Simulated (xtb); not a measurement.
**BSi3H9O (SMILES B[SiH2]O[SiH2][SiH3]): GFN0-xTB**

What is the energy change on altering one bond length of BSi3H9O at GFN0-xTB? 

Program for the calculation: xtb 6.7.1.

13 further runs of the same task are left out: 13 set aside as unsound or not needed.

## Step 1: The molecule

BSi3H9O has 14 atoms, charge 0, and is taken as a singlet. As SMILES, `B[SiH2]O[SiH2][SiH3]`. The shape is that of a GFN2-xTB optimisation. This is one conformer, not always the lowest.

Bond lengths: B1–Si2 1.952 Å, Si2–O3 1.632 Å, O3–Si4 1.622 Å, Si4–Si5 2.301 Å, B1–H6 1.171 Å, B1–H7 1.169 Å, Si2–H8 1.476 Å, Si2–H9 1.479 Å, Si4–H10 1.470 Å, Si4–H11 1.469 Å, Si5–H12 1.469 Å, Si5–H13 1.470 Å, Si5–H14 1.469 Å. Some angles: B1–Si2–O3 110.1°, Si2–O3–Si4 160.0°, O3–Si4–Si5 108.7°, B1–Si2–H8 116.5°, B1–Si2–H9 115.2°, O3–Si2–H8 104.2°, O3–Si2–H9 104.9°, Si2–B1–H6 119.6°, Si2–B1–H7 123.6°, O3–Si4–H10 106.8°.

## Step 2: Energy and forces at GFN0-xTB

geom.xyz reads:

```xyz
14

B     -1.54174000     2.14179000     1.62079000
Si    -1.57035000     0.92192000     0.09696000
O     -0.55572000    -0.32858000     0.36146000
Si     0.38921000    -1.61367000     0.06669000
Si     2.18268000    -0.93255000    -1.20384000
H     -2.27522000     3.05420000     1.64504000
H     -0.81465000     2.02507000     2.52914000
H     -2.86395000     0.28038000    -0.20990000
H     -1.12593000     1.50807000    -1.18658000
H     -0.46114000    -2.62852000    -0.57139000
H      0.71211000    -2.09137000     1.41795000
H      1.88805000     0.14857000    -2.15376000
H      3.31728000    -0.44656000    -0.40573000
H      2.71938000    -2.03876000    -2.00684000
```

Run with:

```console
$ xtb --grad --json --gfn 0 --chrg 0 -- geom.xyz | tee xtb.out
```

What it wrote:

```text
* xtb version 6.7.1
[...]
          :  # basis functions                  56          :
[...]
          :  # electrons                        30          :
[...]
 Zeroth order Hamiltonian       ...        0 min,  0.001 sec ( 10.387%)
[...]
         ::                     SUMMARY                     ::
         :::::::::::::::::::::::::::::::::::::::::::::::::::::
         :: total energy             -15.040849592805 Eh    ::
         :: gradient norm              0.017142230338 Eh/a0 ::
         :: HOMO-LUMO gap              2.425946328146 eV    ::
         ::.................................................::
         :: H0 energy                -15.047158532146 Eh    ::
         :: repulsion energy           0.155850352666 Eh    ::
         :: electrostat energy        -0.145562020888 Eh    ::
         :: -> Gsolv                   0.000000000000 Eh    ::
         ::    -> Gsasa                0.000000000000 Eh    ::
         ::    -> Gshift               0.000000000000 Eh    ::
         :: dispersion energy         -0.003979392437 Eh    ::
         :: short-range corr.         -0.000000000000 Eh    ::
         :: add. restraining           0.000000000000 Eh    ::
         :: total charge              -0.000000000000 e     ::
         :::::::::::::::::::::::::::::::::::::::::::::::::::::
[...]
        15        2.0000           -0.3815554             -10.3826 (HOMO)
        16                         -0.2924035              -7.9567 (LUMO)
[...]
     #   Z          covCN         q      C6AA      α(0)
     1   5 B        2.818    -0.235    44.375    10.854
     2  14 Si       3.586     0.614   134.452    21.508
     3   8 O        1.539    -0.709    27.820     7.128
     4  14 Si       3.598     0.521   137.442    21.733
     5  14 Si       3.696     0.377   141.663    22.002
     6   1 H        0.939     0.057     2.227     2.333
     7   1 H        0.939     0.084     1.940     2.178
     8   1 H        0.915    -0.093     5.322     3.608
     9   1 H        0.914    -0.103     5.671     3.725
    10   1 H        0.917    -0.101     5.584     3.696
    11   1 H        0.917    -0.090     5.219     3.573
    12   1 H        0.917    -0.099     5.544     3.683
    13   1 H        0.917    -0.107     5.821     3.774
    14   1 H        0.917    -0.117     6.210     3.898
[...]
     #   Z sym  total        # sym  WBO       # sym  WBO       # sym  WBO
 ---------------------------------------------------------------------------
     1   5 B    2.741 --     2 Si   0.982     7 H    0.853     6 H    0.851
     2  14 Si   4.008 --     3 O    1.094     1 B    0.982     8 H    0.886
                             9 H    0.885
     3   8 O    2.322 --     4 Si   1.133     2 Si   1.094
     4  14 Si   4.030 --     3 O    1.133     5 Si   0.993    10 H    0.863
                            11 H    0.862
     5  14 Si   3.713 --     4 Si   0.993    14 H    0.870    13 H    0.869
                            12 H    0.868
     6   1 H    0.893 --     1 B    0.851
     7   1 H    0.895 --     1 B    0.853
     8   1 H    0.920 --     2 Si   0.886
     9   1 H    0.919 --     2 Si   0.885
    10   1 H    0.923 --     4 Si   0.863
[...]
          | TOTAL ENERGY              -15.040849592805 Eh   |
          | GRADIENT NORM               0.017142230338 Eh/α |
          | HOMO-LUMO GAP               2.425946328146 eV   |
           -------------------------------------------------
[...]
```

Standard error:

```text
normal termination of xtb
```

Run time: 0.051 s. Hardware: 1 thread of Intel Xeon Platinum 8375C at 2.90GHz (Ice Lake), shared host.

## Step 3: The distorted shape at the same level

coord reads:

```
$coord
     -2.829934791494      3.740881049322      3.332167303635  b
     -2.883999855919      1.435660841675      0.452545943147  si
     -0.966627038090     -0.927441677170      0.952378503111  o
      0.819031868852     -3.355909822665      0.395343933355  si
      4.208198981585     -2.068779564660     -2.005609799766  si
     -4.216011109384      5.465086062692      3.377993162158  h
     -1.455933823540      3.520312216055      5.048700028939  h
     -5.328549570735      0.223325943682     -0.127335415456  h
     -2.044167771613      2.543323809624     -1.972993126855  h
     -0.787896741223     -5.273698380242     -0.810452512247  h
      1.429224434494     -4.258631992399      2.948855256516  h
      3.567897409600      0.280756610336     -4.070016538174  h
      6.352282242585     -1.150391565353     -0.497400482441  h
      5.222414992672     -4.159213500982     -3.523059877841  h
$end
```

Run with:

```console
$ xtb coord -c 0 --gfn 0 --grad --parallel 1 > out.txt
```

What it wrote:

```text
* xtb version 6.7.1
[...]
          :  # basis functions                  56          :
[...]
          :  # electrons                        30          :
[...]
 Zeroth order Hamiltonian       ...        0 min,  0.001 sec (  8.929%)
[...]
         ::                     SUMMARY                     ::
         :::::::::::::::::::::::::::::::::::::::::::::::::::::
         :: total energy             -15.032288005076 Eh    ::
         :: gradient norm              0.042548186272 Eh/a0 ::
         :: HOMO-LUMO gap              2.438058524551 eV    ::
         ::.................................................::
         :: H0 energy                -15.030913067429 Eh    ::
         :: repulsion energy           0.147795909821 Eh    ::
         :: electrostat energy        -0.145170541206 Eh    ::
         :: -> Gsolv                   0.000000000000 Eh    ::
         ::    -> Gsasa                0.000000000000 Eh    ::
         ::    -> Gshift               0.000000000000 Eh    ::
         :: dispersion energy         -0.004000306262 Eh    ::
         :: short-range corr.         -0.000000000000 Eh    ::
         :: add. restraining           0.000000000000 Eh    ::
         :: total charge               0.000000000000 e     ::
         :::::::::::::::::::::::::::::::::::::::::::::::::::::
[...]
        15        2.0000           -0.3819957             -10.3946 (HOMO)
        16                         -0.2923987              -7.9566 (LUMO)
[...]
     #   Z          covCN         q      C6AA      α(0)
     1   5 b        2.818    -0.235    44.381    10.855
     2  14 si       3.586     0.614   134.454    21.508
     3   8 o        1.539    -0.710    27.854     7.133
     4  14 si       3.598     0.521   137.451    21.734
     5  14 si       3.497     0.365   145.093    22.501
     6   1 h        0.939     0.057     2.231     2.335
     7   1 h        0.939     0.083     1.944     2.180
     8   1 h        0.915    -0.093     5.333     3.612
     9   1 h        0.914    -0.104     5.708     3.737
    10   1 h        0.917    -0.101     5.603     3.702
    11   1 h        0.917    -0.090     5.223     3.574
    12   1 h        0.718    -0.080     5.175     3.606
    13   1 h        0.917    -0.108     5.870     3.789
    14   1 h        0.917    -0.119     6.262     3.914
[...]
     #   Z sym  total        # sym  WBO       # sym  WBO       # sym  WBO
 ---------------------------------------------------------------------------
     1   5 b    2.741 --     2 si   0.982     7 h    0.853     6 h    0.851
     2  14 si   4.008 --     3 o    1.094     1 b    0.982     8 h    0.886
                             9 h    0.885
     3   8 o    2.322 --     4 si   1.133     2 si   1.094
     4  14 si   4.030 --     3 o    1.133     5 si   0.986    10 h    0.863
                            11 h    0.861
     5  14 si   3.632 --     4 si   0.986    14 h    0.868    13 h    0.866
                            12 h    0.800
     6   1 h    0.893 --     1 b    0.851
     7   1 h    0.895 --     1 b    0.853
     8   1 h    0.920 --     2 si   0.886
     9   1 h    0.919 --     2 si   0.885
    10   1 h    0.923 --     4 si   0.863
[...]
          | TOTAL ENERGY              -15.032288005076 Eh   |
          | GRADIENT NORM               0.042548186272 Eh/α |
          | HOMO-LUMO GAP               2.438058524551 eV   |
           -------------------------------------------------
[...]
```

Standard error:

```text
normal termination of xtb
```

Wall time 0.056 s (1 thread of Intel Xeon Platinum 8375C at 2.90GHz (Ice Lake), shared host).

## Step 4: Outcome

At GFN0-xTB:

| quantity | value |
| --- | --- |
| first shape: total energy | -15.04085 Eh |
| first shape: dipole moment | 2.45 D |
| first shape: HOMO energy | -10.38 eV |
| first shape: LUMO energy | -7.96 eV |
| first shape: HOMO–LUMO gap | 2.43 eV |
| first shape: dispersion energy | -10.45 kJ/mol |
| first shape: largest force on an atom | 0.376 eV/Å |
| first shape: mean polarisability (D4 model) | 113.7 bohr³ |
| distorted shape: total energy | -15.03229 Eh |
| distorted shape: dipole moment | 2.71 D |
| distorted shape: HOMO energy | -10.39 eV |
| distorted shape: LUMO energy | -7.96 eV |
| distorted shape: HOMO–LUMO gap | 2.44 eV |
| distorted shape: dispersion energy | -10.50 kJ/mol |
| distorted shape: largest force on an atom | 1.683 eV/Å |
| distorted shape: mean polarisability (D4 model) | 114.2 bohr³ |
| energy change with the Si5–H12 bond stretched from 1.469 to 1.689 Å | 0.233 eV |

In words: With the Si5–H12 bond stretched from 1.469 to 1.689 Å the energy rises by 0.23 eV (22.5 kJ/mol). The first shape isn't relaxed at this level, so the change isn't measured from a minimum. The largest force (first shape) is 0.38 eV/Å: the shape isn't a stationary point for this species at this level.
